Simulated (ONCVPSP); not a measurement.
# H: generating and testing an ONCV potential

Task: generate the file, and judge it by its errors in other configurations, its logarithmic derivatives, its ghosts and its cutoff.

The numbers are computed with ONCVPSP 4.0.1.1 (patched build) (LDA (Perdew-Wang 92), scalar-relativistic, spin-unpolarised reference atom).

**1. The design**

Typed settings, in words:

| Quantity | Value |
| --- | --- |
| element | hydrogen (H, Z = 1) |
| type | optimised norm-conserving Vanderbilt (ONCV) |
| frozen core | none |
| valence charge | 1 |
| reference configuration | 1s1 |
| partial waves | 1s: rc 0.76 bohr, ncon 4, nbas 8, qcut 5.7 1/bohr, 2 projectors, debl 3.8 Ha; p scattering state at 0.26 Ha: rc 1.20 bohr, ncon 4, nbas 8, qcut 6.7 1/bohr, 2 projectors, debl 2.9 Ha |
| local potential | polynomial inside 0.76 bohr (lpopt 5, dvloc0 3 Ha) |
| core correction | not asked for |

The nodes and maxima of the atom's own shells, from an earlier all-electron run, set the scale for the radii.

All-electron outer shells of the reference configuration (LDA (PZ), scalar-relativistic, ld1.x):

```tsv
shell	level (eV)	outermost node (bohr)	outermost maximum (bohr)
1s	-6.36	–	1.05
```

**2. Generation**

File H.dat:

```
# ATOM AND REFERENCE CONFIGURATION
# atsym  z   nc   nv     iexc    psfile
  H 1.00    0    1  -001012      upf
#
#   n    l    f
    1    0    1.00
#
# PSEUDOPOTENTIAL AND OPTIMIZATION
# lmax
    1
#
#   l,   rc,      ep,       ncon, nbas, qcut
    0    0.76    0.00    4    8    5.70
    1    1.20    0.26    4    8    6.70
#
# LOCAL POTENTIAL
# lloc, lpopt,  rc(5),   dvloc0
    4    5    0.76    3.00
#
# VANDERBILT-KLEINMAN-BYLANDER PROJECTORs
# l, nproj, debl
    0    2    3.80
    1    2    2.90
#
# MODEL CORE CHARGE
# icmod, fcfact, rcfact
    0    0.00    0.00
#
# LOG DERIVATIVE ANALYSIS
# epsh1, epsh2, depsh
   -2.00    5.00    0.02
#
# OUTPUT GRID
# rlmax, drl
    6.00    0.01
#
# TEST CONFIGURATIONS
# ncnf
    1
# nvcnf
#   n    l    f
    1
    1    0    0.50
#
```

Command:

```
$ oncvpsp.x < H.dat > H.out
```

Output in H.out (without the consistency checks and plot data):

```text
ONCVPSP  (Optimized Norm-Conservinng Vanderbilt PSeudopotential)
scalar-relativistic version 4.0.1.1, modified

#   n    l    f        energy (Ha)
    1    0    1.00    -2.3345876E-01

Reference configufation results
  iterations    20
  all-electron total energy (Ha)   -4.45672080D-01

Begin loop to  construct optimized pseudo wave functions
and semi-local pseudopoentials for all angular momenta

   Wellstate for l =  0  n =  3
     eigenvalue =   3.5665
     asymptotic potential =   4.0665
     half-point radius =  2.3694

Calculating optimized projector #   1

 for l=   0

    Fraction of norm inside rc  0.169839
    Optimizing pswf for qcut=   5.72 a_B^-1,  ecut=  16.36 Ha
    Residual kinetic energy error=  2.57D-03 Ha

    Energy error per electron        Cutoff
         Ha          eV             Ha
         0.01000     0.27211        9.37
         0.00100     0.02721       22.66
         0.00010     0.00272      228.21
         0.00001     0.00027      298.89

Calculating optimized projector #   2

 for l=   0

    Fraction of norm inside rc  0.081064
    Optimizing pswf for qcut=   5.72 a_B^-1,  ecut=  16.36 Ha
    Residual kinetic energy error=  6.02D-03 Ha

    Energy error per electron        Cutoff
         Ha          eV             Ha
         0.01000     0.27211       13.46
         0.00100     0.02721       26.61
         0.00010     0.00272       75.58
         0.00001     0.00027      352.55

   Wellstate for l =  1  n =  2
     eigenvalue =   0.2600
     asymptotic potential =   0.7600
     half-point radius =  4.6152

   Wellstate for l =  1  n =  4
     eigenvalue =   3.1600
     asymptotic potential =   3.6600
     half-point radius =  3.2727

Calculating optimized projector #   1

 for l=   1

    Fraction of norm inside rc  0.032217
    Optimizing pswf for qcut=   6.70 a_B^-1,  ecut=  22.43 Ha
    Residual kinetic energy error=  8.89D-07 Ha

    Energy error per electron        Cutoff
         Ha          eV             Ha
         0.01000     0.27211        1.44
         0.00100     0.02721        3.58
         0.00010     0.00272        8.68
         0.00001     0.00027       15.23

Calculating optimized projector #   2

 for l=   1

    Fraction of norm inside rc  0.119144
    Optimizing pswf for qcut=   6.70 a_B^-1,  ecut=  22.43 Ha
    Residual kinetic energy error=  3.21D-05 Ha

    Energy error per electron        Cutoff
         Ha          eV             Ha
         0.01000     0.27211        6.62
         0.00100     0.02721       12.19
         0.00010     0.00272       19.27
         0.00001     0.00027       26.03

Construct Vanderbilt / Kleinmman-Bylander projectors

B matrix Hermiticity error, ll=   0
   1   2   -7.3668E-05

  Orthonormal projector coefficients -6.2391E+00 -3.2678E+00

B matrix Hermiticity error, ll=   1
   1   2   -2.0847E-05

  Orthonormal projector coefficients -1.7386E+00 -3.3130E-01

Pseudoatom total energy   -0.445590

Diagnostic tests using Vanderbilt-Kleinman-Bylander pseudopotentials
  1 or more projectors used as specified by nproj input data

   l    rcore       rmatch      e in        delta e   norm test  slope test

   0   0.7615860   0.7847094  -0.2334588  -0.0000030   1.0000079   1.0000046
   0   0.7615860   0.7847094   3.5665412   0.0000045   1.0001150   1.0001150

   1   1.2071562   1.2438081   0.2600000  -0.0000016   1.0000324   1.0000324
   1   1.2071562   1.2438081   3.1600000   0.0000068   1.0001041   1.0001041

 Testing for bound ghosts
   n   l    E NL Schr. Eq   E Basis Diag.   E Cutoff

   1   0       -0.233462        0.032914    448.77

 Testing for highly-localized positive-energy ghosts
       l    <radius>/rc     E Basis Diag.   E Cutoff

Test configuration 0

   n   l     f        eae           eps        diff
   1   0  1.0000   -0.23345876   -0.23346177   -3.01D-06

    Total energies and differences
      AE_ref= -4.45672080D-01  AE_tst= -4.45672080D-01  dif=  0.00D+00
      PS_ref= -4.45589533D-01  PS_tst= -4.45589533D-01  dif= -5.55D-17
      PSP excitation error=  5.55D-17

Test configuration 1

   n   l     f        eae           eps        diff
   1   0  0.5000   -0.45310618   -0.45303092    7.53D-05

    Total energies and differences
      AE_ref= -4.45672080D-01  AE_tst= -2.75090234D-01  dif=  1.71D-01
      PS_ref= -4.45589533D-01  PS_tst= -2.75021149D-01  dif=  1.71D-01
      PSP excitation error=  1.35D-05
```

It took 1.3 s on 1 thread of Intel Xeon 6975P-C, shared host.

All-electron and pseudo partial waves u(r) = r·R(r), from the program's wave files:

```tsv
r (bohr)	1s AE	1s PS
0.060	0.1046	0.0878
0.120	0.1971	0.1750
0.180	0.2783	0.2584
0.240	0.3496	0.3350
0.300	0.4115	0.4036
0.360	0.4652	0.4653
0.420	0.5114	0.5191
0.480	0.5508	0.5622
0.540	0.5840	0.5935
0.600	0.6118	0.6164
0.660	0.6347	0.6357
0.720	0.6532	0.6532
0.780	0.6676	0.6676
0.840	0.6786	0.6786
0.900	0.6864	0.6864
0.960	0.6914	0.6914
1.020	0.6938	0.6938
1.080	0.6941	0.6941
1.140	0.6923	0.6923
1.200	0.6889	0.6889
1.260	0.6838	0.6838
1.320	0.6775	0.6775
1.380	0.6700	0.6699
1.440	0.6614	0.6614
1.500	0.6519	0.6519
1.560	0.6417	0.6417
```

**3. Transferability, from the output's test configurations**

Energies count from the reference configuration 1s1; the error is all-electron less pseudo.

```csv
valence configuration,charge,ΔE all-electron (eV),error AE − PS (meV)
1s0.5,+0.5,4.642,+0.4
```

**4. Does it scatter like the atom?**

Taken from the files of the generation run. The phase is arctan(r·R′/R) of the radial function R, unwrapped, with energies in Ha. A pole is an energy at which the radial function vanishes at the test radius. The pseudo phase is shifted by a multiple of π to meet the all-electron one at the reference energy. Levels narrower than the energy grid can be missing from the poles. The last column is the largest difference on the grid between −0.5 and +0.5 Ha.

| channel | radius (bohr) | reference (Ha) | poles AE | poles PS | window around the reference with phases within 0.05 rad (Ha) | largest difference near zero (rad) |
| --- | --- | --- | --- | --- | --- | --- |
| s | 0.77 | -0.23 | none | none | the whole range | 0.000 |
| p | 1.22 | 0.26 | none | none | the whole range | 0.000 |

Phases (rad) along the scan:

```tsv
E (Ha)	s AE	s PS	p AE	p PS
-1.98	0.120	0.120	1.038	1.038
-1.62	-0.033	-0.033	0.985	0.985
-1.26	-0.195	-0.194	0.919	0.919
-0.90	-0.358	-0.358	0.835	0.835
-0.54	-0.516	-0.516	0.723	0.723
-0.18	-0.661	-0.661	0.572	0.572
0.18	-0.790	-0.790	0.369	0.369
0.54	-0.904	-0.904	0.107	0.107
0.90	-1.001	-1.001	-0.197	-0.197
1.26	-1.085	-1.085	-0.496	-0.496
1.62	-1.158	-1.158	-0.746	-0.746
1.98	-1.221	-1.221	-0.938	-0.938
2.34	-1.276	-1.276	-1.081	-1.081
2.70	-1.325	-1.325	-1.188	-1.188
3.06	-1.368	-1.368	-1.272	-1.272
3.42	-1.407	-1.407	-1.337	-1.337
3.78	-1.443	-1.443	-1.391	-1.391
4.14	-1.476	-1.476	-1.437	-1.437
4.50	-1.507	-1.507	-1.476	-1.476
4.86	-1.536	-1.536	-1.512	-1.512
```

**5. Plane-wave cutoff and ghosts**

From the same output: the cutoffs (Ha) at which the residual kinetic energy of the hardest occupied pseudo-wave falls to 1 and 0.1 mHa per electron are 23 Ha and 228 Ha.

The program's own ghost test: no bound ghost flagged; no localised positive-energy state flagged.

Cutoff (Ha) at which the first wave of each channel reaches a given error (Ha per electron):

```tsv
error	s	p
1.0e-02	9.4	1.4
3.2e-03	15.2	2.0
1.0e-03	22.7	3.6
3.2e-04	69.4	5.8
1.0e-04	228.2	8.7
3.2e-05	273.2	11.9
1.0e-05	298.9	15.2
```

**6. Summary of results**

```
                                                quantity                value
  cutoffs for 1 and 0.1 mHa per electron, occupied waves     23 Ha and 228 Ha
                                            bound ghosts           none found
                                          GHOST(+) flags   none at low energy
                            largest test error (AE − PS)  +0.4 meV, for 1s0.5
largest phase difference near zero energy, channels read            0.000 rad
```

The worst unpolarised test, 1s0.5, is off by 0.4 meV on 4.6 eV; by total energies transferability rates as very good. The tighter tolerance needs 228 Ha, and converged work needs a cutoff nearer that. It is free of bound ghosts as far as tested. Near zero energy the phases of the channels with partial waves agree within 0.001 rad.
